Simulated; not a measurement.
# CH6Al2O2S: molecular dynamics

The plan is to follow the molecule's vibrations and see whether its bonds hold. The start is relaxed first. Runs: 140 steps of 0.5 fs under a Langevin thermostat at 500 K; 150 steps of 0.5 fs at constant energy, with velocities drawn for 500 K. SMILES of the start: [OH][Al]([SH])[CH2][O][AlH2].

Program: an electronic-structure code. Level of theory: RKS revPBE-D4/STO-3G. These are calculated values, not measurements.

### 1 The structure to begin with

Bond lengths: O1–Al2 1.874 Å, Al2–S3 2.271 Å, Al2–C4 1.970 Å, C4–O5 1.412 Å, O5–Al6 1.879 Å, O1–H7 0.962 Å, S3–H8 1.476 Å, C4–H9 1.154 Å, C4–H10 1.091 Å, Al6–H11 1.622 Å, Al6–H12 1.598 Å. Angles (14 of 15 angles, heavy atoms first): O1–Al2–S3 120.8°, O1–Al2–C4 119.3°, S3–Al2–C4 119.8°, Al2–C4–O5 111.9°, C4–O5–Al6 109.9°, Al2–O1–H7 104.2°, Al2–S3–H8 91.7°, Al2–C4–H9 106.8°, Al2–C4–H10 116.2°, O5–C4–H9 101.8°, O5–C4–H10 114.1°, O5–Al6–H11 119.5°, O5–Al6–H12 120.6°, H9–C4–H10 104.3°.

Coordinates:

```xyz
12

O     0.5303   -1.6910   -2.5851
Al   -0.1174   -0.3467   -1.4519
S     0.0640    1.8442   -2.0224
C    -0.8396   -0.8408    0.3136
O    -1.3654    0.2765    0.9991
Al   -0.0665    0.9884    2.1559
H     1.4537   -1.7863   -2.3338
H     1.4005    1.9408   -1.4043
H    -1.7891   -1.4678    0.1228
H    -0.2101   -1.4849    0.9288
H     0.0282    0.4448    3.6814
H     0.9882    2.0677    1.6299
```

### 2 Preparing the start

File input.yaml:

```yaml
crystal:
  periodic: [false, false, false]
  atoms:
    - { symbol: O, position_ang: [0.5303, -1.691, -2.5851] }
    - { symbol: Al, position_ang: [-0.1174, -0.3467, -1.4519] }
    - { symbol: S, position_ang: [0.064, 1.8442, -2.0224] }
    - { symbol: C, position_ang: [-0.8396, -0.8408, 0.3136] }
    - { symbol: O, position_ang: [-1.3654, 0.2765, 0.9991] }
    - { symbol: Al, position_ang: [-0.0665, 0.9884, 2.1559] }
    - { symbol: H, position_ang: [1.4537, -1.7863, -2.3338] }
    - { symbol: H, position_ang: [1.4005, 1.9408, -1.4043] }
    - { symbol: H, position_ang: [-1.7891, -1.4678, 0.1228] }
    - { symbol: H, position_ang: [-0.2101, -1.4849, 0.9288] }
    - { symbol: H, position_ang: [0.0282, 0.4448, 3.6814] }
    - { symbol: H, position_ang: [0.9882, 2.0677, 1.6299] }
basis:
  gaussian: { orbitals: STO-3G }
hamiltonian:
  xc: revpbe
  dispersion: d4
relax:
  f_tol: 0.02
  max_steps: 40
```

Command:

```
$ dft run input.yaml --threads 1 --pin off --max-ram 2048MiB --backend cpu --events-out ev --progress --plain --runs-dir out
```

The program printed, shortened:

```text
Warning: RAYON_NUM_THREADS=1 ignored (pool sized by the plan → 1); use --threads N
[...]
Functional definition: revPBE
[...]
647 factors; integrals over basis functions are off by at most 1.1e-5 eV
[...]
mean field -28902.86282869 eV, -1062.1606178904 hartree, gradient 1.8e-5 eV, S^2 0.000000; 0 other end points of the search recorded, 0 dependent functions left out
[...]
reference -28902.86286089 eV, -1062.1606190735 hartree; 35, 35 occupied and 13, 13 virtual orbitals, 647 factors
relax step   1: F+E_penalty+E_count = -28903.60332090 eV  Δ(F+E_penalty+E_count) = +0.000e0 eV  max|allowed force component| = 5.428e0 eV/Å  Δτ_max = 0.0000 Å  (26 SCF iters, accepted)
[...]
relax step   5: F+E_penalty+E_count = -28905.07610841 eV  Δ(F+E_penalty+E_count) = -1.107e-1 eV  max|allowed force component| = 2.602e0 eV/Å  Δτ_max = 0.1957 Å  (34 SCF iters, accepted)
[...]
relax step   9: F+E_penalty+E_count = -28905.79817402 eV  Δ(F+E_penalty+E_count) = -1.078e-1 eV  max|allowed force component| = 8.121e-1 eV/Å  Δτ_max = 0.2000 Å  (26 SCF iters, accepted)
[...]
relax step  13: F+E_penalty+E_count = -28906.05820204 eV  Δ(F+E_penalty+E_count) = -3.899e-2 eV  max|allowed force component| = 5.295e-1 eV/Å  Δτ_max = 0.2000 Å  (26 SCF iters, accepted)
[...]
relax step  15: F+E_penalty+E_count = -28906.12589760 eV  Δ(F+E_penalty+E_count) = -3.406e-2 eV  max|allowed force component| = 7.261e-1 eV/Å  Δτ_max = 0.1937 Å  (27 SCF iters, accepted)
[...]
relax step  16: F+E_penalty+E_count = -28906.15913649 eV  Δ(F+E_penalty+E_count) = -3.324e-2 eV  max|allowed force component| = 4.894e-1 eV/Å  Δτ_max = 0.1976 Å  (26 SCF iters, accepted)
[...]
651 factors; integrals over basis functions are off by at most 5.8e-5 eV
[...]
```

### 3 The log goes on: start relaxed

The log, continued, shortened:

```text
mean field -28905.35519512 eV, -1062.2522106672 hartree, gradient 2.7e-5 eV, S^2 0.000000; 0 other end points of the search recorded, 0 dependent functions left out
[...]
reference -28905.35522652 eV, -1062.2522118211 hartree; 35, 35 occupied and 13, 13 virtual orbitals, 651 factors
relax step  17: F+E_penalty+E_count = -28906.18299903 eV  Δ(F+E_penalty+E_count) = -2.386e-2 eV  max|allowed force component| = 3.744e-1 eV/Å  Δτ_max = 0.1962 Å  (26 SCF iters, accepted)
[...]
relax step  20: F+E_penalty+E_count = -28906.23784775 eV  Δ(F+E_penalty+E_count) = +2.974e-3 eV  max|allowed force component| = 1.361e-1 eV/Å  Δτ_max = 0.1998 Å  (28 SCF iters, rejected (line search))
[...]
relax step  23: F+E_penalty+E_count = -28906.25216689 eV  Δ(F+E_penalty+E_count) = -2.558e-3 eV  max|allowed force component| = 3.475e-2 eV/Å  Δτ_max = 0.0324 Å  (28 SCF iters, accepted)
[...]
Atom 2 at     0.777605     1.548943    -1.437378 Å, force    -0.001340    -0.002780     0.000598 eV/Å
Atom 3 at    -0.671647    -1.008989     0.340031 Å, force     0.000095    -0.007322     0.001752 eV/Å
Atom 4 at    -1.174781     0.160184     1.107204 Å, force     0.001464     0.003571    -0.001169 eV/Å
Atom 5 at     0.054315     1.093518     1.883944 Å, force     0.003115    -0.000987     0.002432 eV/Å
Atom 6 at     0.814218    -1.061130    -3.391973 Å, force    -0.000587     0.000854     0.003701 eV/Å
Atom 7 at     0.305868     1.737821    -0.132828 Å, force     0.000276     0.002432     0.003395 eV/Å
Atom 8 at    -1.559160    -1.662426     0.138102 Å, force     0.004145     0.002565     0.000488 eV/Å
Atom 9 at     0.020666    -1.648693     0.951738 Å, force    -0.002365     0.003334    -0.002914 eV/Å
Atom 10 at    -0.473079     2.327793     2.575366 Å, force     0.000744    -0.001704    -0.002014 eV/Å
Atom 11 at     1.462703     0.543392     1.982768 Å, force    -0.005167     0.002164    -0.000552 eV/Å
Dipole moment:     0.150156    -0.158386    -0.246951 e Å
```

Run time: 2.2 min. Hardware: 1 thread of Intel Xeon Platinum 8259CL at 2.50GHz (Skylake/Cascade Lake), shared host; peak memory 0.19 GiB.

Step by step:

| step | energy from step 1 (eV) | largest force component (eV/Å) |
| --- | --- | --- |
| 1 | 0.0000 | 5.4284 |
| 2 | -1.1063 | 1.3406 |
| 3 | -1.2600 | 0.5824 |
| 4 | -1.3621 | 1.4307 |
| 5 | -1.4728 | 2.6021 |
| 6 | -1.6781 | 1.9062 |
| 7 | -1.9274 | 1.5491 |
| 8 | -2.0871 | 1.2052 |
| 9 | -2.1949 | 0.8121 |
| 10 | -2.2785 | 0.5316 |
| 11 | -2.3643 | 0.3229 |
| 12 | -2.4159 | 0.3943 |
| 13 | -2.4549 | 0.5295 |
| 14 | -2.4885 | 0.8176 |
| 15 | -2.5226 | 0.7261 |
| 16 | -2.5558 | 0.4894 |
| 17 | -2.5797 | 0.3744 |
| 18 | -2.6205 | 0.4668 |
| 19 | -2.6375 | 0.2571 |
| 20x | -2.6345 | 0.1361 |
| 21 | -2.6455 | 0.0975 |
| 22 | -2.6463 | 0.0849 |
| 23 | -2.6488 | 0.0348 |
| 24 | -2.6495 | 0.1102 |
| 25 | -2.6516 | 0.0808 |
| 26 | -2.6518 | 0.0883 |
| 27 | -2.6523 | 0.0509 |
| 28 | -2.6525 | 0.0240 |
| 29 | -2.6525 | 0.0073 |

Step 1 is the start. 1 step was tried and not accepted (marked x).

After: Bond lengths: O1–Al2 1.723 Å, Al2–S3 2.123 Å, Al2–C4 1.954 Å, C4–O5 1.486 Å, O5–Al6 1.728 Å, O1–H7 1.036 Å, S3–H8 1.400 Å, C4–H9 1.120 Å, C4–H10 1.124 Å, Al6–H11 1.510 Å, Al6–H12 1.515 Å. Angles (14 of 15 angles, heavy atoms first): O1–Al2–S3 124.0°, O1–Al2–C4 121.2°, S3–Al2–C4 114.8°, Al2–C4–O5 112.2°, C4–O5–Al6 114.6°, Al2–O1–H7 104.7°, Al2–S3–H8 89.5°, Al2–C4–H9 110.0°, Al2–C4–H10 110.9°, O5–C4–H9 106.5°, O5–C4–H10 112.1°, O5–Al6–H11 113.5°, O5–Al6–H12 119.6°, H9–C4–H10 104.7°.

### 4 Run 1

140 steps of 0.5 fs under a Langevin thermostat at 500 K, from the relaxed start.

File input.yaml:

```yaml
crystal:
  periodic: [false, false, false]
  atoms:
    - { symbol: O, position_ang: [0.35071, -1.60259, -2.639679] }
    - { symbol: Al, position_ang: [0.16938, -0.482921, -1.343295] }
    - { symbol: S, position_ang: [0.777605, 1.548943, -1.437378] }
    - { symbol: C, position_ang: [-0.671647, -1.008989, 0.340031] }
    - { symbol: O, position_ang: [-1.174781, 0.160184, 1.107204] }
    - { symbol: Al, position_ang: [0.054315, 1.093518, 1.883944] }
    - { symbol: H, position_ang: [0.814218, -1.06113, -3.391973] }
    - { symbol: H, position_ang: [0.305868, 1.737821, -0.132828] }
    - { symbol: H, position_ang: [-1.55916, -1.662426, 0.138102] }
    - { symbol: H, position_ang: [0.020666, -1.648693, 0.951738] }
    - { symbol: H, position_ang: [-0.473079, 2.327793, 2.575366] }
    - { symbol: H, position_ang: [1.462703, 0.543392, 1.982768] }
basis:
  gaussian: { orbitals: STO-3G }
hamiltonian:
  xc: revpbe
  dispersion: d4
md:
  timestep: 0.5
  n_steps: 140
  ensemble: nvt_langevin
  temperature: 500.0
  initial_velocities: maxwell_boltzmann
  seed: 6387
  friction: 0.02
```

Command:

```
$ dft run input.yaml --threads 1 --pin off --max-ram 2048MiB --backend cpu --events-out ev --progress --plain --runs-dir out
```

The program printed, shortened:

```text
Warning: RAYON_NUM_THREADS=1 ignored (pool sized by the plan → 1); use --threads N
[...]
Functional definition: revPBE
[...]
658 factors; integrals over basis functions are off by at most 2.1e-5 eV
[...]
mean field -28905.40682822 eV, -1062.2541081487 hartree, gradient 8.3e-6 eV, S^2 0.000000; 0 other end points of the search recorded, 0 dependent functions left out
[...]
reference -28905.40685933 eV, -1062.2541092917 hartree; 35, 35 occupied and 13, 13 virtual orbitals, 658 factors
md step     0: t =     0.00 fs  T =   458.3 K  F+E_penalty+E_count = -28906.25581189 eV  E_kin = 0.710930 eV  (26 SCF iters)
[...]
md step    17: t =     8.50 fs  T =   276.8 K  F+E_penalty+E_count = -28905.96457527 eV  E_kin = 0.429361 eV  (27 SCF iters, 3 dispersion substeps)
[...]
md step    34: t =    17.00 fs  T =   252.1 K  F+E_penalty+E_count = -28905.85604276 eV  E_kin = 0.391013 eV  (22 SCF iters, 3 dispersion substeps)
[...]
md step    51: t =    25.50 fs  T =   250.4 K  F+E_penalty+E_count = -28905.99553448 eV  E_kin = 0.388441 eV  (30 SCF iters, 3 dispersion substeps)
[...]
md step    67: t =    33.50 fs  T =   262.3 K  F+E_penalty+E_count = -28906.01873560 eV  E_kin = 0.406813 eV  (29 SCF iters, 3 dispersion substeps)
md step    68: t =    34.00 fs  T =   257.0 K  F+E_penalty+E_count = -28906.00390736 eV  E_kin = 0.398628 eV  (29 SCF iters, 3 dispersion substeps)
```

### 5 More of the same log: dynamics from the start

Output, continued, shortened:

```text
md step    69: t =    34.50 fs  T =   269.3 K  F+E_penalty+E_count = -28905.97991564 eV  E_kin = 0.417729 eV  (29 SCF iters, 3 dispersion substeps)
[...]
md step    87: t =    43.50 fs  T =   334.3 K  F+E_penalty+E_count = -28905.94778312 eV  E_kin = 0.518507 eV  (29 SCF iters, 3 dispersion substeps)
[...]
md step   105: t =    52.50 fs  T =   401.8 K  F+E_penalty+E_count = -28905.82380006 eV  E_kin = 0.623223 eV  (30 SCF iters, 3 dispersion substeps)
[...]
md step   123: t =    61.50 fs  T =   428.3 K  F+E_penalty+E_count = -28906.06153217 eV  E_kin = 0.664301 eV  (30 SCF iters, 3 dispersion substeps)
[...]
md step   139: t =    69.50 fs  T =   380.0 K  F+E_penalty+E_count = -28905.79926508 eV  E_kin = 0.589354 eV  (30 SCF iters, 3 dispersion substeps)
[...]
Atom 2 at     0.587012     1.364282    -1.317744 Å, force     0.230162     0.670477     0.258766 eV/Å
Atom 3 at    -0.811406    -1.045518     0.397048 Å, force    -0.722535     0.812143     2.125223 eV/Å
Atom 4 at    -1.224014     0.316721     1.018620 Å, force     0.873809    -0.786844    -0.195454 eV/Å
Atom 5 at     0.230562     1.121766     1.636471 Å, force    -1.821996     0.824804     0.329927 eV/Å
Atom 6 at     0.795336    -1.402299    -3.141409 Å, force     0.498234     0.291792    -0.972186 eV/Å
Atom 7 at    -0.375331     1.749107    -0.345493 Å, force     0.200540    -0.648123    -0.585506 eV/Å
Atom 8 at    -1.808209    -1.514697     0.149389 Å, force     0.531201    -0.363743     0.419762 eV/Å
Atom 9 at    -0.224825    -1.682115     1.174790 Å, force    -1.065298     0.459245    -0.945538 eV/Å
Atom 10 at    -0.040105     2.483586     2.330907 Å, force     0.171419    -0.557501    -0.622614 eV/Å
Atom 11 at     1.310896     0.242847     2.069229 Å, force     1.242599    -0.673784     0.048174 eV/Å
Dipole moment:     0.241794    -0.154246    -0.479023 e Å
```

It took 10 min on 1 thread of Intel Xeon Platinum 8259CL at 2.50GHz (Skylake/Cascade Lake), shared host; peak memory 0.14 GiB.

### 6 Frames and traces

The trajectory, every 11 steps (energies from step 0):

| time (fs) | T (K) | potential energy change (meV/atom) |
| --- | --- | --- |
| 0.0 | 458 | 0.0 |
| 5.5 | 343 | 17.4 |
| 11.0 | 266 | 32.6 |
| 16.5 | 242 | 33.6 |
| 22.0 | 233 | 26.0 |
| 27.5 | 322 | 14.9 |
| 33.0 | 251 | 19.0 |
| 38.5 | 251 | 25.8 |
| 44.0 | 319 | 25.2 |
| 49.5 | 343 | 31.4 |
| 55.0 | 435 | 25.7 |
| 60.5 | 454 | 15.9 |
| 66.0 | 351 | 22.7 |
| 70.0 | 394 | 39.3 |

time (fs), T (K) and a bar:
```
      0.0        458 ##############################
      3.0        337 ################
      6.0        324 ##############
      9.0        291 ##########
     12.0        235 ####
     15.0        231 ###
     18.5        302 ############
     21.5        231 ###
     24.5        211 #
     27.5        322 ##############
     30.5        201 
     33.5        262 #######
     36.5        220 ##
     39.5        270 ########
     42.5        327 ###############
     45.5        333 ###############
     48.5        344 #################
     51.5        300 ###########
     55.0        435 ###########################
     58.0        420 #########################
     61.0        441 ############################
     64.0        331 ###############
     67.0        394 ######################
     70.0        394 ######################
```

### 7 Frames from the trajectory

Extended XYZ, with forces in eV/Å:

```xyz
12
time_fs=9.0 T=291 dE=0.3145
O     0.327   -1.676   -2.621    0.040    1.090   -0.192
Al    0.152   -0.474   -1.368    0.182   -0.709    0.675
S     0.767    1.563   -1.421    0.317   -0.246   -1.177
C    -0.640   -1.046    0.358    0.737    1.669    0.139
O    -1.139    0.188    1.095    0.313   -0.004    0.168
Al    0.103    1.166    1.888   -0.450   -1.262   -0.498
H     0.591   -1.052   -3.427   -0.010   -0.549    0.197
H     0.210    1.747   -0.194   -0.402    0.115    1.028
H    -1.543   -1.594    0.065   -0.789   -0.623    0.171
H    -0.024   -1.733    1.021   -0.230    0.368   -0.451
H    -0.311    2.408    2.688    0.104   -0.387   -0.354
H     1.395    0.357    1.834    0.188    0.538    0.293
12
time_fs=17.5 T=276 dE=0.3801
O     0.319   -1.714   -2.587   -0.326   -0.072    1.111
Al    0.152   -0.481   -1.373    0.061   -0.483    0.297
S     0.736    1.572   -1.403   -0.785   -0.110    0.981
C    -0.632   -1.021    0.372    0.520    0.147   -0.026
O    -1.117    0.203    1.091   -0.069   -0.033    0.279
Al    0.133    1.182    1.849   -0.203   -1.034   -0.454
H     0.449   -1.256   -3.485    0.288    0.568   -0.726
H     0.046    1.729   -0.096    0.732   -0.217   -1.111
H    -1.526   -1.657    0.181   -0.454    0.134   -0.109
H     0.013   -1.738    0.995   -0.087    0.947   -0.274
H    -0.060    2.427    2.653   -0.513    0.343   -0.020
H     1.384    0.396    1.943    0.838   -0.188    0.052
12
time_fs=26.0 T=285 dE=0.2340
O     0.303   -1.724   -2.538   -0.262   -0.558    0.777
Al    0.160   -0.493   -1.359   -0.245   -0.032    0.465
S     0.694    1.570   -1.381    0.650   -0.271   -1.407
C    -0.645   -0.988    0.372    0.796   -0.351   -0.324
O    -1.113    0.194    1.089   -0.193    1.135    0.658
Al    0.151    1.169    1.790    0.433   -0.125    0.641
H     0.456   -1.299   -3.442    0.355    0.590   -0.945
H     0.039    1.725   -0.205   -0.584    0.157    1.099
H    -1.554   -1.623    0.219    0.130   -0.263    0.018
H     0.098   -1.593    0.989   -0.471    0.041   -0.275
H    -0.137    2.514    2.471   -0.288   -0.413   -0.395
H     1.505    0.502    2.067   -0.320    0.090   -0.312
12
time_fs=35.0 T=246 dE=0.3085
O     0.282   -1.750   -2.483    0.394    0.138   -1.531
Al    0.185   -0.506   -1.343   -0.677    0.151    1.862
S     0.663    1.542   -1.365    1.129    0.406   -1.794
C    -0.649   -0.998    0.360    1.044    0.151    0.529
O    -1.119    0.238    1.075   -0.310   -0.514   -0.153
Al    0.166    1.157    1.775    0.842   -0.352   -0.093
H     0.562   -1.195   -3.332   -0.025   -0.682    0.144
H    -0.016    1.818   -0.237   -0.750   -0.052    1.066
H    -1.496   -1.696    0.155   -0.389    0.212    0.284
H     0.054   -1.589    1.037   -0.350    0.176   -0.513
H    -0.271    2.547    2.161   -0.011    0.020    0.242
H     1.601    0.553    1.927   -0.897    0.346   -0.043
12
time_fs=44.0 T=319 dE=0.3023
O     0.281   -1.807   -2.454    0.054    0.013    0.064
Al    0.191   -0.531   -1.301   -0.232   -0.895   -0.092
S     0.648    1.505   -1.380   -0.082    0.735    0.131
C    -0.655   -1.008    0.381   -1.031    0.189    0.429
O    -1.148    0.278    1.046    0.101   -1.083   -0.096
Al    0.172    1.155    1.737   -0.179    1.442   -0.192
H     0.720   -1.445   -3.316    0.065    0.198   -0.030
H    -0.108    1.671   -0.172    0.349   -0.130   -0.805
H    -1.587   -1.654    0.211    0.752    0.519    0.171
H     0.003   -1.612    1.070   -0.168    0.149   -0.139
H    -0.222    2.639    2.026    0.264   -1.012    0.251
H     1.565    0.579    1.696    0.106   -0.127    0.308
12
time_fs=52.5 T=402 dE=0.4320
O     0.310   -1.850   -2.445   -0.828   -0.380    1.711
Al    0.189   -0.584   -1.269   -0.039   -1.073   -1.076
S     0.636    1.472   -1.381    0.175   -0.159   -0.287
C    -0.733   -0.987    0.413   -0.066    1.120   -1.603
O    -1.161    0.273    1.019   -0.118    1.196    0.835
Al    0.185    1.164    1.680    0.136   -0.382   -0.416
H     0.803   -1.587   -3.277    0.763    0.846   -1.030
H    -0.172    1.423   -0.239   -0.319    0.599    0.101
H    -1.649   -1.562    0.305   -0.787   -0.933   -0.362
H    -0.078   -1.542    1.047    1.161   -1.284    1.385
H    -0.113    2.586    1.990   -0.117    0.430    0.460
H     1.520    0.453    1.676    0.038    0.021    0.284
12
time_fs=61.0 T=441 dE=0.1855
O     0.339   -1.901   -2.414   -0.382   -0.512    0.749
Al    0.179   -0.658   -1.249   -0.511    0.008    0.352
S     0.627    1.417   -1.357    0.340    0.086   -0.167
C    -0.801   -0.979    0.416    0.741   -0.956   -0.133
O    -1.196    0.309    1.020   -0.280    0.029    0.312
Al    0.204    1.139    1.644    0.409   -0.283    0.530
H     0.824   -1.486   -3.197    0.596    0.468   -0.976
H    -0.252    1.611   -0.280   -0.153   -0.066   -0.200
H    -1.680   -1.650    0.257   -0.509    0.500   -0.171
H    -0.190   -1.634    1.107    0.140    0.422    0.051
H    -0.065    2.521    2.194   -0.029   -0.003   -0.076
H     1.471    0.320    1.955   -0.362    0.307   -0.270
12
time_fs=70.0 T=394 dE=0.4719
O     0.363   -1.945   -2.397   -0.271    0.223    1.014
Al    0.143   -0.714   -1.192    0.133   -0.252   -0.874
S     0.587    1.364   -1.318    0.230    0.670    0.259
C    -0.811   -1.046    0.397   -0.723    0.812    2.125
O    -1.224    0.317    1.019    0.874   -0.787   -0.196
Al    0.231    1.122    1.637   -1.822    0.825    0.330
H     0.795   -1.402   -3.141    0.498    0.292   -0.972
H    -0.375    1.749   -0.345    0.201   -0.648   -0.586
H    -1.808   -1.515    0.149    0.531   -0.364    0.420
H    -0.225   -1.682    1.175   -1.065    0.459   -0.946
H    -0.040    2.484    2.331    0.171   -0.557   -0.623
H     1.311    0.243    2.069    1.243   -0.674    0.048
```

Reading of run 1. Against a set 500 K the second half averages 356 K with a spread of 68 K; 27 meV/atom has gone into potential energy, and a thermostat that acts over some 50 fs has not made it up in 70 fs. No bond forms or breaks.

[end of part 1 of 2]
